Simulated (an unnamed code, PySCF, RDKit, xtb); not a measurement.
# [GaH3ClO2]+: a search for the lowest isomer, part 2 of 2

Given the formula [GaH3ClO2]+ (charge +1) and nothing else, which arrangement of the atoms is the most stable in the gas at 298.15 K, and what are its properties?

xtb, the unnamed code and PySCF; isolated molecules. The steps go on from the part before.

## Step 12: Density, orbitals and dipole (PBE0/def2-TZVPD)

Input file input.yaml:

```yaml
crystal:
  periodic: [false, false, false]
  atoms:
    - {symbol: Cl, position_ang: [-2.736386, -0.575186, -0.035712]}
    - {symbol: Ga, position_ang: [-0.730219, -0.090024, -0.192036]}
    - {symbol: O, position_ang: [0.618736, 0.987146, -0.315400]}
    - {symbol: O, position_ang: [0.338760, -1.717566, -0.229546]}
    - {symbol: H, position_ang: [1.310733, -1.675816, -0.300496]}
    - {symbol: H, position_ang: [0.036265, -2.641648, -0.185250]}
    - {symbol: H, position_ang: [0.471791, 1.946146, -0.328278]}
basis:
  gaussian:
    orbitals: def2-TZVPD
total_charge: 1
hamiltonian:
  xc: {name: PBE0}
output: {forces: true, orbitals: {seedname: orbitals}}
```

Command:

```bash
$ dft run input.yaml --threads 2 --pin off --max-ram 4350MiB --events-out events.jsonl --progress --plain --runs-dir runs
```

Output, cut to the lines that bear on the results:

```text
Warning: RAYON_NUM_THREADS=2 ignored (pool sized by the plan → 2); use --threads N
Functional definition: PBE0
  name "PBE0"
[...]
1253 factors; their error is unknown
[...]
mean field -69026.03344603 eV, -2536.6599416158 hartree, gradient 1.6e-5 eV, S^2 0.000000; 0 other end points of the search recorded, 0 dependent functions left out
[...]
reference -69026.03349091 eV, -2536.6599432648 hartree; 33, 33 occupied and 174, 174 virtual orbitals, 1253 factors
Total energy: -69026.03349091 eV, -2536.6599432648 hartree
Atom 0 at    -2.736386    -0.575186    -0.035712 Å, force     0.269692     0.059453    -0.020862 eV/Å
Atom 1 at    -0.730219    -0.090024    -0.192036 Å, force    -0.192460    -0.002561     0.013852 eV/Å
Atom 2 at     0.618736     0.987146    -0.315400 Å, force    -0.099735     0.288082     0.000086 eV/Å
Atom 3 at     0.338760    -1.717566    -0.229546 Å, force     0.240695    -0.302169    -0.009889 eV/Å
Atom 4 at     1.310733    -1.675816    -0.300496 Å, force    -0.318097    -0.006689     0.023016 eV/Å
Atom 5 at     0.036265    -2.641648    -0.185250 Å, force     0.069569     0.299834    -0.012303 eV/Å
Atom 6 at     0.471791     1.946146    -0.328278 Å, force     0.030336    -0.335950     0.006099 eV/Å
Dipole moment:     0.659281    -0.496710    -0.035432 e Å
```

Wall time 17 s (2 threads of AMD EPYC (Zen 3), shared host); peak memory 0.59 GiB.

## Step 13: Frequencies after a tight-binding relaxation (GFN2-xTB)

Input file start.xyz:

```xyz
7
c221
Cl    -2.736386    -0.575186    -0.035712
Ga    -0.730219    -0.090024    -0.192036
O      0.618736     0.987146    -0.315400
O      0.338760    -1.717566    -0.229546
H      1.310733    -1.675816    -0.300496
H      0.036265    -2.641648    -0.185250
H      0.471791     1.946146    -0.328278
```

Command:

```bash
$ xtb start.xyz --gfn 2 --ohess tight --chrg 1
```

Output, cut to the lines that bear on the results:

```text
* xtb version 6.7.1
[...]
          :  # basis functions                  31          :
[...]
          :  # electrons                        24          :
[...]
          :  Hamiltonian                  GFN2-xTB          :
[...]
          :  net charge                          1          :
          :  unpaired electrons                  0          :
[...]
   *** convergence criteria satisfied after 14 iterations ***
[...]
   *** GEOMETRY OPTIMIZATION CONVERGED AFTER 8 ITERATIONS ***
[...]
   *** convergence criteria satisfied after 3 iterations ***
[...]
         ::                     SUMMARY                     ::
         :::::::::::::::::::::::::::::::::::::::::::::::::::::
         :: total energy             -15.070433312458 Eh    ::
         :: gradient norm              0.000700200011 Eh/a0 ::
         :: HOMO-LUMO gap              3.627575443558 eV    ::
         ::.................................................::
         :: SCC energy               -15.128710589131 Eh    ::
         :: -> isotropic ES            0.145762102060 Eh    ::
         :: -> anisotropic ES         -0.007335150034 Eh    ::
         :: -> anisotropic XC         -0.003235705412 Eh    ::
         :: -> dispersion             -0.002902785200 Eh    ::
         :: repulsion energy           0.058277276673 Eh    ::
         :: add. restraining           0.000000000000 Eh    ::
         :: total charge               1.000000000000 e     ::
         :::::::::::::::::::::::::::::::::::::::::::::::::::::
[...]
        12        2.0000           -0.6491916             -17.6654 (HOMO)
        13                         -0.5158805             -14.0378 (LUMO)
[...]
     #   Z          covCN         q      C6AA      α(0)
     1  17 Cl       0.794     0.215    92.874    14.742
     2  31 Ga       2.254     0.280   211.661    32.626
     3   8 O        1.563    -0.330    19.604     5.974
     4   8 O        2.308    -0.361    20.054     6.048
     5   1 H        0.804     0.413     0.461     1.067
     6   1 H        0.804     0.392     0.499     1.110
     7   1 H        0.807     0.392     0.499     1.109
[...]
          | TOTAL ENERGY              -15.070433312458 Eh   |
          | TOTAL ENTHALPY            -15.026967260148 Eh   |
          | TOTAL FREE ENERGY         -15.067329461440 Eh   |
          | GRADIENT NORM               0.000700146213 Eh/α |
[...]
```

## Step 14: Electronic excitations (TD-CAM-B3LYP/def2-SVPD)

An in-house driver calls PySCF's response routines at TD-CAM-B3LYP/def2-SVPD; it has no typed input.

Output:

```text
coarse grid: 31512 points
cycle   1  E = -2536.5655179716  dE =  1.561e-01  |g| = 9.576e-01  |ddm| = 3.424e+00
cycle   2  E = -2536.3902710376  dE =  1.752e-01  |g| = 1.413e+00  |ddm| = 2.993e+00
cycle   3  E = -2536.7274587353  dE = -3.372e-01  |g| = 1.564e-01  |ddm| = 1.832e+00
cycle   4  E = -2536.7317611072  dE = -4.302e-03  |g| = 6.011e-02  |ddm| = 2.403e-01
cycle   5  E = -2536.7323273813  dE = -5.663e-04  |g| = 6.880e-03  |ddm| = 4.672e-02
cycle   6  E = -2536.7323382817  dE = -1.090e-05  |g| = 2.814e-03  |ddm| = 1.357e-02
cycle   7  E = -2536.7323402916  dE = -2.010e-06  |g| = 8.664e-04  |ddm| = 4.978e-03
final grid: 63568 points
cycle   8  E = -2536.7322966728  dE = -1.744e-08  |g| = 9.871e-04  |ddm| = 2.389e-03
cycle   9  E = -2536.7322966042  dE =  6.859e-08  |g| = 1.198e-03  |ddm| = 1.889e-03
cycle  10  E = -2536.7322968468  dE = -2.426e-07  |g| = 4.422e-05  |ddm| = 9.594e-04
cycle  11  E = -2536.7322968472  dE = -4.343e-10  |g| = 1.770e-05  |ddm| = 6.537e-05
converged SCF energy = -2536.7322968472

Static polarisability (au): isotropic 43.265, principal 32.676 40.798 56.319

Singlet excitations
state   eV       nm        f      main configurations
  1   6.0278    205.7   0.00007   H->L 0.93
  2   6.1996    200.0   0.02333   H-1->L 0.95
  3   6.6586    186.2   0.03920   H-2->L 0.93
  4   7.2122    171.9   0.04094   H-3->L 0.63, H->L+1 0.31
  5   7.4454    166.5   0.00041   H-1->L+1 0.99
  6   7.9270    156.4   0.09825   H->L+1 0.50, H-2->L+1 0.16, H-3->L 0.14
  7   8.3522    148.4   0.00054   H-3->L+1 0.98
  8   8.4150    147.3   0.11070   H-2->L+1 0.61, H-3->L 0.13

Triplet excitations (Tamm-Dancoff, eV): 5.5867 5.6790 6.0559
```

The roots found:

```
excited state  energy (eV)  strength
            1        6.028    0.0001
            2        6.200    0.0233
            3        6.659    0.0392
            4        7.212    0.0409
            5        7.445    0.0004
            6        7.927    0.0983
            7        8.352    0.0005
            8        8.415    0.1107
```

## Step 15: NMR shieldings (GIAO PBE0/pcSseg-1)

An in-house driver calls PySCF's response routines at GIAO PBE0/pcSseg-1; it has no typed input.

Output:

```text
coarse grid: 31512 points
cycle   1  E = -2536.1072944280  dE =  1.894e-01  |g| = 1.349e+00  |ddm| = 2.701e+00
cycle   2  E = -2535.5064724247  dE =  6.008e-01  |g| = 2.247e+00  |ddm| = 2.155e+00
cycle   3  E = -2536.3024056379  dE = -7.959e-01  |g| = 4.110e-01  |ddm| = 1.592e+00
cycle   4  E = -2536.3329309029  dE = -3.053e-02  |g| = 1.099e-01  |ddm| = 2.791e-01
cycle   5  E = -2536.3345680545  dE = -1.637e-03  |g| = 1.515e-02  |ddm| = 7.301e-02
cycle   6  E = -2536.3346139132  dE = -4.586e-05  |g| = 4.814e-03  |ddm| = 1.513e-02
cycle   7  E = -2536.3346182659  dE = -4.353e-06  |g| = 1.395e-03  |ddm| = 3.242e-03
final grid: 63568 points
cycle   8  E = -2536.3346168664  dE =  1.743e-07  |g| = 1.804e-03  |ddm| = 1.541e-03
cycle   9  E = -2536.3346163238  dE =  5.426e-07  |g| = 2.546e-03  |ddm| = 1.935e-03
cycle  10  E = -2536.3346173323  dE = -1.009e-06  |g| = 2.985e-04  |ddm| = 1.233e-03
cycle  11  E = -2536.3346173465  dE = -1.421e-08  |g| = 3.447e-05  |ddm| = 1.791e-04
cycle  12  E = -2536.3346173467  dE = -2.046e-10  |g| = 8.093e-06  |ddm| = 2.504e-05
converged SCF energy = -2536.3346173467

GIAO shielding tensors (ppm)
atom      isotropic    diamagn.    paramagn.     s11        s22        s33       span
  0 Cl     925.287    1146.843    -221.556    790.588    889.686   1095.588    304.999
  1 Ga    1571.161    2639.490   -1068.329   1249.402   1264.985   2199.096    949.694
  2 O      264.687     391.241    -126.554    177.887    277.892    338.283    160.396
  3 O      294.170     391.496     -97.326    252.670    308.713    321.128     68.458
  4 H       25.862      27.684      -1.822     16.089     20.907     40.591     24.502
  5 H       26.232      26.555      -0.323     16.867     20.815     41.015     24.148
  6 H       26.659      28.503      -1.844     18.145     19.970     41.862     23.717
```

Isotropic shieldings, averaged over atoms that the bond graph makes equivalent (absolute, not shifts):

```
 atoms  shielding (ppm)
   Cl1            925.3
   Ga2           1571.2
    O3            264.7
    O4            294.2
H5, H6            26.05
    H7            26.66
```

## Step 16: One electron fewer at the same geometry (PBE0/def2-TZVPD)

Changes to input.yaml since step 12:

```diff
@@ -13,5 +13,7 @@
     orbitals: def2-TZVPD
-total_charge: 1
+total_charge: 2
+magnetization:
+  spin_polarized: true
+  initial_magnetization: 1
 hamiltonian:
-  xc: {name: PBE0}
-output: {forces: true, orbitals: {seedname: orbitals}}
+  xc: pbe0
```

Command:

```bash
$ dft run input.yaml --threads 2 --pin off --max-ram 4350MiB --events-out events.jsonl --progress --plain --runs-dir runs
```

Output:

```text
Warning: RAYON_NUM_THREADS=2 ignored (pool sized by the plan → 2); use --threads N
[... 2 set-up lines as earlier in the session ...]
  parameter a = 0.25
  parameter kappa = 0.804
  parameter beta = 0.06672455060314922
  exchange = (1 - a)*pbe_x(kappa = kappa, mu = beta*pi^2/3) + a*exact_x
  correlation = pbe_c(beta = beta)
1253 factors; their error is unknown
mean field evaluation 1: about -68979.2836 eV, gradient 9.7e1 eV
mean field evaluation 2: about -68810.7418 eV, gradient 1.8e2 eV
mean field evaluation 4: about -68999.0919 eV, gradient 4.6e1 eV
mean field evaluation 8: about -69009.0477 eV, gradient 1.4e0 eV
mean field evaluation 16: about -69009.2595 eV, gradient 1.1e-2 eV
mean field evaluation 32: about -69009.2595 eV, gradient 1.1e-4 eV
mean field -69009.25947964 eV, -2536.0435097207 hartree, gradient 6.6e-6 eV, S^2 0.766134; 6 other end points of the search recorded, 0 dependent functions left out
reference -69009.25951433 eV, -2536.0435109956 hartree; 33, 32 occupied and 174, 175 virtual orbitals, 1253 factors
Total energy: -69009.25951433 eV, -2536.0435109956 hartree
```

Run time: 2.5 min. Hardware: 2 threads of AMD EPYC (Zen 3), shared host; peak memory 1.1 GiB.

Difference from the parent: 16.77 eV.

## Step 17: One electron more at the same geometry (PBE0/def2-TZVPD)

Input file input.yaml:

```yaml
crystal:
  periodic: [false, false, false]
  atoms:
    - symbol: Cl
      position_ang: [-2.736386, -0.575186, -0.035712]
    - symbol: Ga
      position_ang: [-0.730219, -0.090024, -0.192036]
    - symbol: O
      position_ang: [0.618736, 0.987146, -0.315400]
    - symbol: O
      position_ang: [0.338760, -1.717566, -0.229546]
    - symbol: H
      position_ang: [1.310733, -1.675816, -0.300496]
    - symbol: H
      position_ang: [0.036265, -2.641648, -0.185250]
    - symbol: H
      position_ang: [0.471791, 1.946146, -0.328278]
basis:
  gaussian:
    orbitals: def2-TZVPD
total_charge: 0
magnetization:
  spin_polarized: true
  initial_magnetization: 1
hamiltonian:
  xc: pbe0
scf:
  lower_state_search: off
```

Command:

```bash
$ dft run input.yaml --threads 2 --pin off --max-ram 4350MiB --events-out events.jsonl --progress --plain --runs-dir runs
```

Output, cut to the lines that bear on the results:

```text
Warning: RAYON_NUM_THREADS=2 ignored (pool sized by the plan → 2); use --threads N
[... 2 set-up lines as earlier in the session ...]
[...]
1253 factors; their error is unknown
[...]
mean field -69031.23452963 eV, -2536.8510779126 hartree, gradient 9.8e-6 eV, S^2 0.751989; 0 other end points of the search recorded, 0 dependent functions left out
reference -69031.23457596 eV, -2536.8510796152 hartree; 34, 33 occupied and 173, 174 virtual orbitals, 1253 factors
Total energy: -69031.23457596 eV, -2536.8510796152 hartree
Checks for a lower state left out: stability, starts, cluster_reference, orbital_swaps, neighbouring_geometries, increment
```

Run time: 29 s. Hardware: 2 threads of AMD EPYC (Zen 3), shared host; peak memory 0.67 GiB.

Parent less the species with the added electron: 5.20 eV.

## Step 18: The triplet at the same geometry (PBE0/def2-TZVPD)

Input file input.yaml:

```yaml
crystal:
  periodic: [false, false, false]
  atoms:
    - {symbol: Cl, position_ang: [-2.736386, -0.575186, -0.035712]}
    - {symbol: Ga, position_ang: [-0.730219, -0.090024, -0.192036]}
    - {symbol: O, position_ang: [0.618736, 0.987146, -0.315400]}
    - {symbol: O, position_ang: [0.338760, -1.717566, -0.229546]}
    - {symbol: H, position_ang: [1.310733, -1.675816, -0.300496]}
    - {symbol: H, position_ang: [0.036265, -2.641648, -0.185250]}
    - {symbol: H, position_ang: [0.471791, 1.946146, -0.328278]}
basis:
  gaussian: {orbitals: def2-TZVPD}
total_charge: 1
magnetization: {spin_polarized: true, initial_magnetization: 2}
hamiltonian: {xc: {name: PBE0}}
```

Command:

```bash
$ dft run input.yaml --threads 2 --pin off --max-ram 4350MiB --events-out events.jsonl --progress --plain --runs-dir runs
```

Output, cut to the lines that bear on the results:

```text
Warning: RAYON_NUM_THREADS=2 ignored (pool sized by the plan → 2); use --threads N
[... 7 set-up lines as earlier in the session ...]
1253 factors; their error is unknown
mean field evaluation 1: about -68999.6647 eV, gradient 7.9e1 eV
mean field evaluation 2: about -68862.7346 eV, gradient 1.6e2 eV
mean field evaluation 4: about -69012.9962 eV, gradient 4.0e1 eV
mean field evaluation 8: about -69020.2995 eV, gradient 1.4e0 eV
mean field evaluation 16: about -69020.5136 eV, gradient 6.0e-2 eV
mean field evaluation 32: about -69020.5137 eV, gradient 8.0e-5 eV
mean field evaluation 64: about -69020.3529 eV, gradient 2.4e0 eV
mean field -69020.51365843 eV, -2536.4570931627 hartree, gradient 6.2e-6 eV, S^2 2.011927; 6 other end points of the search recorded, 0 dependent functions left out
reference -69020.51372180 eV, -2536.4570954916 hartree; 34, 32 occupied and 173, 175 virtual orbitals, 1253 factors
Total energy: -69020.51372180 eV, -2536.4570954916 hartree
```

Run time: 2.7 min. Hardware: 2 threads of AMD EPYC (Zen 3), shared host; peak memory 1.1 GiB.

It lies 5.52 eV above the singlet.

## Step 19: Outcome

This closing draws on all 2 parts.

| quantity | value |
| --- | --- |
| lowest structure found | [OH][Ga]([OH2+])[Cl], singlet, Cs |
| next finalist | [OH][Ga]([OH2+])[Cl], singlet, 3.6 kcal/mol higher in G |
| share at equilibrium, among the finalists | 99.8 % |
| funnel | 17 starts, 16 minima at GFN2-xTB, 7 screening runs, 3 relaxed, 3 ranked |
| harmonic wavenumbers, lowest and highest (r2SCAN-D4/def2-SVP) | 120 and 3819 cm⁻¹ |
| rotational constants, same geometry | 0.2309, 0.08619, 0.06276 cm⁻¹ |
| HOMO energy (PBE0/def2-TZVPD) | -14.51 eV |
| LUMO energy (PBE0/def2-TZVPD) | -7.00 eV |
| HOMO–LUMO gap (PBE0/def2-TZVPD) | 7.51 eV |
| lowest excitation (TD-CAM-B3LYP/def2-SVPD) | 6.03 eV (f = 0.000) |
| strongest of the states computed, same level | 8.41 eV (f = 0.111) |
| lowest triplet excitation, same level, Tamm-Dancoff | 5.59 eV |
| vertical ionisation energy | 16.77 eV |
| vertical recombination energy (electron added) | 5.20 eV |
| vertical triplet less singlet | +5.52 eV |

The lowest structure found is `[OH][Ga]([OH2+])[Cl]`. The next finalist is drawn with the same bonds. GFN2-xTB, HF/STO-3G, r2SCAN-D4/def2-SVP, r2SCAN-D4/def2-SVP, relaxed, HF/def2-TZVP and MP2/def2-TZVP already put its bonding pattern lowest among the structures in one piece. The search is not exhaustive (a finite list of starts, one conformer a finalist), so a lower isomer can't be ruled out. Patterns outside the rules of the enumeration were met only by chance.
